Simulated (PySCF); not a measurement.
# Ways to converge the SCF of SiBi⁻

The same problem is solved with other solver options, one edit a run.

The runs use PySCF 2.14.0; each script names its method and basis.

6 further runs of the same task are left out: 6 that didn't finish.

**1. Starting geometry**

SiBi⁻: 2 atoms, charge -1, spin multiplicity 1.

Bond lengths: Si1–Bi2 2.675 Å.

**2. Base script**

Contents of input.py:

```python
from pyscf import gto, scf

mol = gto.M(
    atom='Si 0 0 0; Bi 0 0 2.675',
    basis='def2-svp',
    ecp={'Bi': 'def2-svp'},
    charge=-1,
    spin=0,
    symmetry=True,
    verbose=3,
)
mf = scf.RHF(mol)
mf.kernel()
mf.mulliken_pop()
mf.dip_moment()
print('orbital energies (hartree):', mf.mo_energy[..., max(0, mol.nelec[1]-3):mol.nelec[0]+3].round(4))
```

The run is started by

```
$ OMP_NUM_THREADS=1 python input.py
```

The log of this run is left out.

Base result: E(SCF) = -502.367771 Eh.

The bond length is a typed value, not an optimised one. The dipole of an ion depends on the origin.

**3. Second-order solver on**

Edit 1 changes second-order solver: off → on.

Edit input.py of step 2 so:

```diff
@@ -12,2 +12,3 @@
 mf = scf.RHF(mol)
+mf = mf.newton()
 mf.kernel()
```

The run is started by

```
$ OMP_NUM_THREADS=1 python input.py
```

Standard output:

```text
converged SCF energy = -502.367770636004
 ** Mulliken pop  **
pop of  0 Si 1s           1.99964
pop of  0 Si 2s           1.99359
pop of  0 Si 3s           1.19280
pop of  0 Si 4s           0.67327
pop of  0 Si 2px          1.97713
pop of  0 Si 2py          1.97713
pop of  0 Si 2pz          1.98167
pop of  0 Si 3px          0.17913
pop of  0 Si 3py          0.17913
pop of  0 Si 3pz          0.41468
pop of  0 Si 4px          0.48538
pop of  0 Si 4py          0.48538
pop of  0 Si 4pz          0.68461
pop of  0 Si 3dxy         0.00001
pop of  0 Si 3dyz         0.00913
pop of  0 Si 3dz^2        0.01245
pop of  0 Si 3dxz         0.00913
pop of  0 Si 3dx2-y2      0.00001
pop of  1 Bi 5s           2.91739
pop of  1 Bi 6s          -0.86951
pop of  1 Bi 7s           1.09325
pop of  1 Bi 8s           0.78169
pop of  1 Bi 5px          1.56586
pop of  1 Bi 5py          1.56586
pop of  1 Bi 5pz          1.56468
pop of  1 Bi 6px          0.42991
pop of  1 Bi 6py          0.42991
pop of  1 Bi 6pz          0.43244
pop of  1 Bi 7px          0.45594
pop of  1 Bi 7py          0.45594
pop of  1 Bi 7pz          0.53487
pop of  1 Bi 8px          0.88939
pop of  1 Bi 8py          0.88939
pop of  1 Bi 8pz          0.57773
pop of  1 Bi 5dxy         1.95115
pop of  1 Bi 5dyz         1.94916
pop of  1 Bi 5dz^2        1.94799
pop of  1 Bi 5dxz         1.94916
pop of  1 Bi 5dx2-y2      1.95115
pop of  1 Bi 6dxy         0.04884
pop of  1 Bi 6dyz         0.05897
pop of  1 Bi 6dz^2        0.06676
pop of  1 Bi 6dxz         0.05897
pop of  1 Bi 6dx2-y2      0.04884
 ** Mulliken atomic charges  **
charge of    0Si =     -0.25427
charge of    1Bi =     -0.74573

WARN: System has nonzero charge -1; the dipole moment is origin-dependent.
Location of origin: [0. 0. 0.]

Dipole moment(X, Y, Z, Debye):  0.00000,  0.00000, -7.90305
orbital energies (hartree): [-0.093  -0.0513 -0.0513  0.2014  0.2014  0.3001]
```

It took 1.4 s on 1 thread of Arm Neoverse N1, shared host.

Outcome: E(SCF) = -502.367771 Eh (no change).

**4. Damping 0.5**

Edit 2 changes damping: none → 0.5.

Edit input.py of step 2 so:

```diff
@@ -12,2 +12,4 @@
 mf = scf.RHF(mol)
+mf.damp = 0.5
+mf.diis_start_cycle = 8
 mf.kernel()
```

The run is started by

```
$ OMP_NUM_THREADS=1 python input.py
```

Standard output:

```text
converged SCF energy = -502.36777063603
 ** Mulliken pop  **
pop of  0 Si 1s           1.99964
pop of  0 Si 2s           1.99359
pop of  0 Si 3s           1.19280
pop of  0 Si 4s           0.67327
pop of  0 Si 2px          1.97713
pop of  0 Si 2py          1.97713
pop of  0 Si 2pz          1.98167
pop of  0 Si 3px          0.17913
pop of  0 Si 3py          0.17913
pop of  0 Si 3pz          0.41468
pop of  0 Si 4px          0.48537
pop of  0 Si 4py          0.48537
pop of  0 Si 4pz          0.68462
pop of  0 Si 3dxy         0.00001
pop of  0 Si 3dyz         0.00913
pop of  0 Si 3dz^2        0.01245
pop of  0 Si 3dxz         0.00913
pop of  0 Si 3dx2-y2      0.00001
pop of  1 Bi 5s           2.91739
pop of  1 Bi 6s          -0.86951
pop of  1 Bi 7s           1.09325
pop of  1 Bi 8s           0.78169
pop of  1 Bi 5px          1.56586
pop of  1 Bi 5py          1.56586
pop of  1 Bi 5pz          1.56468
pop of  1 Bi 6px          0.42991
pop of  1 Bi 6py          0.42991
pop of  1 Bi 6pz          0.43244
pop of  1 Bi 7px          0.45594
pop of  1 Bi 7py          0.45594
pop of  1 Bi 7pz          0.53487
pop of  1 Bi 8px          0.88939
pop of  1 Bi 8py          0.88939
pop of  1 Bi 8pz          0.57773
pop of  1 Bi 5dxy         1.95115
pop of  1 Bi 5dyz         1.94916
pop of  1 Bi 5dz^2        1.94799
pop of  1 Bi 5dxz         1.94916
pop of  1 Bi 5dx2-y2      1.95115
pop of  1 Bi 6dxy         0.04884
pop of  1 Bi 6dyz         0.05897
pop of  1 Bi 6dz^2        0.06676
pop of  1 Bi 6dxz         0.05897
pop of  1 Bi 6dx2-y2      0.04884
 ** Mulliken atomic charges  **
charge of    0Si =     -0.25426
charge of    1Bi =     -0.74574

WARN: System has nonzero charge -1; the dipole moment is origin-dependent.
Location of origin: [0. 0. 0.]

Dipole moment(X, Y, Z, Debye):  0.00000,  0.00000, -7.90313
orbital energies (hartree): [-0.093  -0.0513 -0.0513  0.2014  0.2014  0.3001]
```

Run time: 1.1 s. Hardware: 1 thread of Arm Neoverse N1, shared host.

Outcome: E(SCF) = -502.367771 Eh (no change).

The script also starts DIIS later, which adds to the count of cycles.

**5. Damping 0.8**

Edit 3 changes damping: none → 0.8.

Edit input.py of step 2 so:

```diff
@@ -12,2 +12,4 @@
 mf = scf.RHF(mol)
+mf.damp = 0.8
+mf.diis_start_cycle = 8
 mf.kernel()
```

The run is started by

```
$ OMP_NUM_THREADS=1 python input.py
```

Standard output:

```text
converged SCF energy = -502.367770636031
 ** Mulliken pop  **
pop of  0 Si 1s           1.99964
pop of  0 Si 2s           1.99359
pop of  0 Si 3s           1.19280
pop of  0 Si 4s           0.67327
pop of  0 Si 2px          1.97713
pop of  0 Si 2py          1.97713
pop of  0 Si 2pz          1.98167
pop of  0 Si 3px          0.17913
pop of  0 Si 3py          0.17913
pop of  0 Si 3pz          0.41468
pop of  0 Si 4px          0.48537
pop of  0 Si 4py          0.48537
pop of  0 Si 4pz          0.68462
pop of  0 Si 3dxy         0.00001
pop of  0 Si 3dyz         0.00913
pop of  0 Si 3dz^2        0.01245
pop of  0 Si 3dxz         0.00913
pop of  0 Si 3dx2-y2      0.00001
pop of  1 Bi 5s           2.91739
pop of  1 Bi 6s          -0.86951
pop of  1 Bi 7s           1.09325
pop of  1 Bi 8s           0.78169
pop of  1 Bi 5px          1.56586
pop of  1 Bi 5py          1.56586
pop of  1 Bi 5pz          1.56468
pop of  1 Bi 6px          0.42991
pop of  1 Bi 6py          0.42991
pop of  1 Bi 6pz          0.43244
pop of  1 Bi 7px          0.45594
pop of  1 Bi 7py          0.45594
pop of  1 Bi 7pz          0.53488
pop of  1 Bi 8px          0.88939
pop of  1 Bi 8py          0.88939
pop of  1 Bi 8pz          0.57773
pop of  1 Bi 5dxy         1.95115
pop of  1 Bi 5dyz         1.94916
pop of  1 Bi 5dz^2        1.94799
pop of  1 Bi 5dxz         1.94916
pop of  1 Bi 5dx2-y2      1.95115
pop of  1 Bi 6dxy         0.04884
pop of  1 Bi 6dyz         0.05897
pop of  1 Bi 6dz^2        0.06676
pop of  1 Bi 6dxz         0.05897
pop of  1 Bi 6dx2-y2      0.04884
 ** Mulliken atomic charges  **
charge of    0Si =     -0.25426
charge of    1Bi =     -0.74574

WARN: System has nonzero charge -1; the dipole moment is origin-dependent.
Location of origin: [0. 0. 0.]

Dipole moment(X, Y, Z, Debye):  0.00000,  0.00000, -7.90310
orbital energies (hartree): [-0.093  -0.0513 -0.0513  0.2014  0.2014  0.3001]
```

It took 1.2 s on 1 thread of Arm Neoverse N1, shared host.

This run: E(SCF) = -502.367771 Eh (no change).

The script also starts DIIS later, which adds to the count of cycles.

**6. Comparison**

```
                   run  E(SCF) (hartree)  from base (eV)
                  base       -502.367771               0
second-order solver on       -502.367771          0.0000
           damping 0.5       -502.367771          0.0000
           damping 0.8       -502.367771          0.0000
```

Wall time on 1 thread of Arm Neoverse N1, shared host, start-up included: base 1.2 s; second-order solver on 1.4 s; damping 0.5 1.1 s; damping 0.8 1.2 s.

**Reading.** The SCF energy stays the same, to the digits that matter, with second-order solver on or damping 0.5 or damping 0.8.
